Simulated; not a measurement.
**W3Cl: a trial structure relaxed**

Aim: relax W3Cl from this start, Ni3Sn (D0_19) type (P6_3/mmc, No. 194), and see where it ends.

Program: an electronic-structure code. Level of theory: DFT PBE, scalar-relativistic, plane waves, PAW. These are calculated values, not measurements.

3 further runs of the same task are left out: 3 set aside as unsound or not needed.

### Step 1. The system as given

Symmetry: P6_3/mmc, No. 194, hexagonal system. The conventional cell has a = 5.998 Å, b = 5.998 Å, c = 4.814 Å, α = 90.00°, β = 90.00°, γ = 120.00°. W (site symmetry mm2) is surrounded by 4 Cl at 2.96 to 3.00 Å and 8 W at 2.97 to 3.01 Å. Cl (site symmetry -6m2) has 12 W at 2.96 to 3.00 Å as nearest neighbours.

Coordinates:

```cif
data_structure
_symmetry_space_group_name_H-M 'P6_3/mmc'
_symmetry_Int_Tables_number 194
_cell_length_a 5.9981
_cell_length_b 5.9981
_cell_length_c 4.8144
_cell_angle_alpha 90.000
_cell_angle_beta 90.000
_cell_angle_gamma 120.000
_cell_volume 150.00
loop_
_atom_site_label
_atom_site_type_symbol
_atom_site_symmetry_multiplicity
_atom_site_Wyckoff_symbol
_atom_site_fract_x
_atom_site_fract_y
_atom_site_fract_z
_atom_site_occupancy
W1 W 6 h 0.83300 0.66600 0.25000 1
Cl1 Cl 2 c 0.33333 0.66667 0.25000 1
```

### Step 2. A first look at the start

input.yaml

```yaml
crystal:
  lattice:
    - [5.9980825765, 0.0, 0.0]
    - [-2.9990412882, 5.1944918852, 0.0]
    - [0.0, 0.0, 4.8143867257]
  atoms:
    - { symbol: W, position: [0.833, 0.666, 0.25] }
    - { symbol: W, position: [0.167, 0.833, 0.75] }
    - { symbol: W, position: [0.334, 0.167, 0.25] }
    - { symbol: W, position: [0.167, 0.334, 0.75] }
    - { symbol: W, position: [0.833, 0.167, 0.25] }
    - { symbol: W, position: [0.666, 0.833, 0.75] }
    - { symbol: Cl, position: [0.3333333333, 0.6666666667, 0.25] }
    - { symbol: Cl, position: [0.6666666667, 0.3333333333, 0.75] }
basis:
  ecutwfc: 420
kpoints:
  mp_grid: { grid: [6, 6, 4] }
hamiltonian:
  xc: pbe
scf:
  occupations: { method: gaussian, width: 0.1 }
  lower_state_search: "off"
output:
  forces: true
  stress: true
  eigenvalues: true
```

On the command line:

```bash
$ dft run input.yaml --threads 1 --pin off --max-ram 2560MiB --backend cpu --events-out ev --progress --plain --runs-dir out
```

The log of the run (excerpt; [...] marks lines left out):

```text
[...]
SCF converged after 6 iterations
Free energy (F): -64455.790073 eV
[...]
E sigma→0 (E₀):  -64455.763944 eV
Entropy (-TS):   -0.052258 eV (-6.532 meV/atom)
Fermi energy:    16.387776 eV
[...]
--- Forces (eV/Å), atoms counted from 1 ---
  atom   1  W      0.00000000     1.50892817     0.00000000
  atom   2  W     -1.30677013     0.75446409     0.00000000
  atom   3  W     -1.30677013    -0.75446409     0.00000000
  atom   4  W     -0.00000000    -1.50892817    -0.00000000
  atom   5  W      1.30677013    -0.75446409     0.00000000
  atom   6  W      1.30677013     0.75446409    -0.00000000
  atom   7  Cl    -0.00000000    -0.00000000     0.00000000
  atom   8  Cl     0.00000000     0.00000000    -0.00000000
[...]
--- Stress (GPa, compression-positive) ---
      -19.054497       0.000000      -0.000000
        0.000000     -19.054497      -0.000000
       -0.000000      -0.000000     -20.710299
  P = ⅓ Tr σ = -19.6064 GPa (-196.064 kbar)
--- Band table (eV; the first three rows and the last of 21) ---
[...]
```

It took 16 s on 1 thread of Intel Xeon Platinum 8259CL at 2.50GHz (Skylake/Cascade Lake), shared host; peak memory 0.49 GiB.

Read-out: pressure -19.6 GPa, largest force 1.51 eV/Å, gap on this mesh none (metal). Stress or forces are large, so a loose relaxation on a coarse mesh comes first.

[end of part 1 of 3]
